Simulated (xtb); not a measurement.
# doublet [BCNF2]+: levels of theory compared

Aim: a comparison of 3 runs (GFN0-xTB, GFN1-xTB, GFN2-xTB) of doublet [BCNF2]+. 

The calculation is run with xtb 6.7.1.

6 further runs of the same task are left out: 6 set aside as unsound or not needed.

### Step 1. The structure to begin with

[BCNF2]+ has 5 atoms, charge +1, and is taken as a doublet. SMILES of the parent species: `N#CB(F)F`. The coordinates come from a PBE0-D4/def2-TZVP relaxation. That shape belongs to the parent species and isn't relaxed for this state.

Bond lengths: N1–C2 1.150 Å, C2–B3 1.543 Å, B3–F4 1.306 Å, B3–F5 1.306 Å. Angles: N1–C2–B3 180.0°, C2–B3–F4 119.9°, C2–B3–F5 119.9°, F4–B3–F5 120.2°.

### Step 2. Energy and gradient at GFN0-xTB (run 1)

.CHRG reads:

```
1
```

.UHF reads:

```
1
```

mol.coord reads:

```
$coord
     -1.351343151720      3.382042845243      1.513670625825  n
     -0.603578524205      1.520851585099      0.678978596578  c
      0.400621938421     -0.977744296881     -0.441817967938  b
      2.742370552057     -1.649352961573     -0.049510824465  f
     -1.093584508321     -2.414881014659     -1.779933036785  f
$end
```

Command:

```console
xtb mol.coord --gfn 0 --grad --json > mol.out
```

The log of the run:

```text
* xtb version 6.7.1
[...]
          :  # basis functions                  20          :
[...]
          :  # electrons                        25          :
[...]
 Zeroth order Hamiltonian       ...        0 min,  0.000 sec ( 13.991%)
[...]
         ::                     SUMMARY                     ::
         :::::::::::::::::::::::::::::::::::::::::::::::::::::
         :: total energy             -12.297066377063 Eh    ::
         :: gradient norm              0.026885193648 Eh/a0 ::
         :: HOMO-LUMO gap              3.925138197030 eV    ::
         ::.................................................::
         :: H0 energy                -13.924619110390 Eh    ::
         :: repulsion energy           0.170877935172 Eh    ::
         :: electrostat energy         1.497325178075 Eh    ::
         :: -> Gsolv                   0.000000000000 Eh    ::
         ::    -> Gsasa                0.000000000000 Eh    ::
         ::    -> Gshift               0.000000000000 Eh    ::
         :: dispersion energy         -0.000781496513 Eh    ::
         :: short-range corr.         -0.039868883407 Eh    ::
         :: add. restraining           0.000000000000 Eh    ::
         :: total charge               1.000000000000 e     ::
         :::::::::::::::::::::::::::::::::::::::::::::::::::::
[...]
        13        1.0503           -0.4342427             -11.8163 (HOMO)
        14                         -0.2899965              -7.8912 (LUMO)
[...]
     #   Z          covCN         q      C6AA      α(0)
     1   7 n        0.911    -0.055    21.911     6.776
     2   6 c        1.813     0.723    17.991     6.846
     3   5 b        2.347     0.375    33.483    10.461
     4   9 f        0.722    -0.021     9.602     3.570
     5   9 f        0.722    -0.021     9.602     3.570
[...]
     #   Z sym  total        # sym  WBO       # sym  WBO       # sym  WBO
 ---------------------------------------------------------------------------
     1   7 n    3.056 --     2 c    2.855
     2   6 c    3.762 --     1 n    2.855     3 b    0.791
     3   5 b    2.960 --     5 f    1.059     4 f    1.059     2 c    0.791
     4   9 f    1.460 --     3 b    1.059     5 f    0.269
     5   9 f    1.460 --     3 b    1.059     4 f    0.269
 ---------------------------------------------------------------------------
[...]
          | TOTAL ENERGY              -12.297066377063 Eh   |
          | GRADIENT NORM               0.026885193648 Eh/α |
          | HOMO-LUMO GAP               3.925138197030 eV   |
           -------------------------------------------------
[...]
```

Standard error:

```text
normal termination of xtb
```

It took 0.021 s on 1 thread of Intel Xeon 6975P-C (Granite Rapids), shared host.

### Step 3. Energy and forces at GFN1-xTB (run 2)

input.inp reads:

```
$chrg 1
$spin 1
$end
```

mol.xyz reads:

```xyz
5
CBF2N
N     -0.71510     1.78970     0.80100
C     -0.31940     0.80480     0.35930
B      0.21200    -0.51740    -0.23380
F      1.45120    -0.87280    -0.02620
F     -0.57870    -1.27790    -0.94190
```

Command:

```console
xtb mol.xyz --json --gfn1 --grad --input input.inp > out.txt
```

The log of the run:

```text
* xtb version 6.7.1
[...]
[WARNING] Please study the warnings concerning your input carefully
-1- prog_main_parseArguments: The use of '--gfn1' is discouraged, please use '--gfn 1' next time
########################################################################
[...]
          :  # basis functions                  20          :
[...]
          :  # electrons                        25          :
[...]
          :  Hamiltonian                  GFN1-xTB          :
[...]
          :  net charge                          1          :
          :  unpaired electrons                  1          :
[...]
   *** convergence criteria satisfied after 11 iterations ***
[...]
         ::                     SUMMARY                     ::
         :::::::::::::::::::::::::::::::::::::::::::::::::::::
         :: total energy             -16.381495790929 Eh    ::
         :: gradient norm              0.071590780050 Eh/a0 ::
         :: HOMO-LUMO gap              5.050326547696 eV    ::
         ::.................................................::
         :: SCC energy               -16.535411033530 Eh    ::
         :: -> electrostatic           0.184079006593 Eh    ::
         :: repulsion energy           0.154931017355 Eh    ::
         :: dispersion energy         -0.001015774754 Eh    ::
         :: halogen bond corr.         0.000000000000 Eh    ::
         :: add. restraining           0.000000000000 Eh    ::
         :: total charge               0.999999999998 e     ::
         :::::::::::::::::::::::::::::::::::::::::::::::::::::
[...]
        13        1.0000           -0.8036431             -21.8682 (HOMO)
        14                         -0.6180470             -16.8179 (LUMO)
[...]
     #   Z sym  total        # sym  WBO       # sym  WBO       # sym  WBO
 ---------------------------------------------------------------------------
     1   7 N    3.290 --     2 C    2.989     4 F    0.117     5 F    0.117
     2   6 C    3.827 --     1 N    2.989     3 B    0.750
     3   5 B    3.118 --     5 F    1.151     4 F    1.151     2 C    0.750
     4   9 F    1.405 --     3 B    1.151     1 N    0.117
     5   9 F    1.405 --     3 B    1.151     1 N    0.117
 ---------------------------------------------------------------------------
[...]
          | TOTAL ENERGY              -16.381495790929 Eh   |
          | GRADIENT NORM               0.071590780050 Eh/α |
          | HOMO-LUMO GAP               5.050326547696 eV   |
           -------------------------------------------------
[...]
```

Standard error:

```text
normal termination of xtb
```

It took 0.021 s on 1 thread of Intel Xeon 6975P-C (Granite Rapids), shared host.

### Step 4. Energy and forces at GFN2-xTB (run 3)

geom.xyz reads:

```xyz
5

N     -0.71510000     1.78970000     0.80100000
C     -0.31940000     0.80480000     0.35930000
B      0.21200000    -0.51740000    -0.23380000
F      1.45120000    -0.87280000    -0.02620000
F     -0.57870000    -1.27790000    -0.94190000
```

Command:

```console
xtb geom.xyz --json --grad --chrg 1 -u 1 > run.log 2> xtb.err
```

The log of the run, shortened:

```text
* xtb version 6.7.1
[...]
          :  # basis functions                  20          :
[...]
          :  # electrons                        25          :
[...]
          :  Hamiltonian                  GFN2-xTB          :
[...]
          :  net charge                          1          :
          :  unpaired electrons                  1          :
[...]
   *** convergence criteria satisfied after 13 iterations ***
[...]
         ::                     SUMMARY                     ::
         :::::::::::::::::::::::::::::::::::::::::::::::::::::
         :: total energy             -15.175275287004 Eh    ::
         :: gradient norm              0.096173230018 Eh/a0 ::
         :: HOMO-LUMO gap              4.124996152121 eV    ::
         ::.................................................::
         :: SCC energy               -15.324065798418 Eh    ::
         :: -> isotropic ES            0.195436762612 Eh    ::
         :: -> anisotropic ES         -0.005301335737 Eh    ::
         :: -> anisotropic XC          0.010342096349 Eh    ::
         :: -> dispersion             -0.001588202425 Eh    ::
         :: repulsion energy           0.148790511414 Eh    ::
         :: add. restraining           0.000000000000 Eh    ::
         :: total charge               1.000000000033 e     ::
         :::::::::::::::::::::::::::::::::::::::::::::::::::::
[...]
        13        1.0000           -0.7717782             -21.0012 (HOMO)
        14                         -0.6201874             -16.8762 (LUMO)
[...]
molecular dipole:
                 x           y           z       tot (Debye)
 q only:       -0.254       0.651       0.289
   full:       -0.207       0.533       0.236       1.572
molecular quadrupole (traceless):
[...]
          | TOTAL ENERGY              -15.175275287004 Eh   |
          | GRADIENT NORM               0.096173230018 Eh/α |
          | HOMO-LUMO GAP               4.124996152121 eV   |
           -------------------------------------------------
[...]
```

Standard error:

```text
normal termination of xtb
```

It took 0.021 s on 1 thread of Intel Xeon 6975P-C (Granite Rapids), shared host.

### Step 5. The series

```csv
run,level,energy (Eh),HOMO energy (eV),LUMO energy (eV),dispersion energy (kJ/mol),wall time
1,GFN0-xTB,-12.297066,-11.82,-7.89,-2.05,0.021 s
2,GFN1-xTB,-16.381496,-21.87,-16.82,-2.67,0.021 s
3,GFN2-xTB,-15.175275,-21.00,-16.88,-4.17,0.021 s
```

### Step 6. Results

| quantity | value |
| --- | --- |
| run 3: total energy | -15.17528 Eh |
| run 3: HOMO energy (partly filled) | -21.00 eV |
| run 3: LUMO energy | -16.88 eV |
| run 3: dispersion energy | -4.17 kJ/mol |
| run 3: largest force on an atom | 3.241 eV/Å |
| run 3: mean polarisability (D4 model) | 30.1 bohr³ |

What this shows: Force-field and semi-empirical energies have zeros of their own, so their totals don't compare. All runs together took 0.063 s, the longest 0.021 s.
